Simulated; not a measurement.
**doublet H4O3SiTe**

Wanted: energy and forces of H4O3SiTe.

Program for the calculation: unnamed code.

### Step 1. The system as given

H4O3SiTe has 9 atoms, charge 0, and is taken as a doublet. As SMILES of the parent species, `O[Si](O)(O)[TeH]`. The coordinates come from a PBE0-D4/def2-TZVP relaxation. That shape belongs to the parent species and isn't relaxed for this state.

Bond lengths: O1–Si2 1.622 Å, Si2–O3 1.628 Å, Si2–O4 1.636 Å, Si2–Te5 2.509 Å, O1–H6 0.958 Å, O3–H7 0.958 Å, O4–H8 0.959 Å, Te5–H9 1.657 Å. Angles: O1–Si2–O3 103.3°, O1–Si2–O4 107.4°, O1–Si2–Te5 115.7°, O3–Si2–O4 116.2°, O3–Si2–Te5 106.6°, O4–Si2–Te5 107.9°, Si2–O1–H6 117.0°, Si2–O3–H7 117.3°, Si2–O4–H8 117.1°, Si2–Te5–H9 91.6°.

### Step 2. The job

in.yaml

```yaml
basis:
  gaussian: {orbitals: ANO-RCC-VDZ.json, fitting: {mean_field: x2c-jfit}}
crystal:
  periodic: [false, false, false]
  atoms:
    - {symbol: O, position_ang: [0.644100, 1.010100, -1.457700]}
    - {symbol: Si, position_ang: [0.368400, 0.028300, -0.196500]}
    - {symbol: O, position_ang: [1.864900, -0.413700, 0.268600]}
    - {symbol: O, position_ang: [-0.611400, -1.173100, -0.717800]}
    - {symbol: Te, position_ang: [-0.714200, 1.096900, 1.799100]}
    - {symbol: H, position_ang: [-0.110200, 1.242100, -2.001000]}
    - {symbol: H, position_ang: [1.946600, -0.878300, 1.102300]}
    - {symbol: H, position_ang: [-1.072300, -1.682300, -0.049100]}
    - {symbol: H, position_ang: [-2.227400, 0.723600, 1.235200]}
magnetization: {spin_polarized: false, initial_magnetization: 1}
correlation: {method: ccsd_t, electrons: all}
accuracy: high
output: {forces: true}
```

On the command line:

```sh
$ dft run in.yaml --threads 1 --pin off --max-ram 2610MiB --events-out events.jsonl --progress --plain --runs-dir runs
```

Log:

```text
Error: a molecule whose nuclei and cores have a total charge of 94 cannot have a net charge of 0 together with 1 unpaired electrons
```

It took 0.06 s on 1 thread of Intel Xeon at 2.50GHz (Skylake/Cascade Lake), shared host.

### Step 3. Diagnosis

The input was rejected.

The telling line is `Error: a molecule whose nuclei and cores have a total charge of 94 cannot have a net charge of 0 together with 1 unpaired electrons`. The fault: the electron count doesn't fit the spin or reference typed: an even count needs an odd multiplicity, an odd count an even one. To mend it: multiplicity 1 in place of 2.
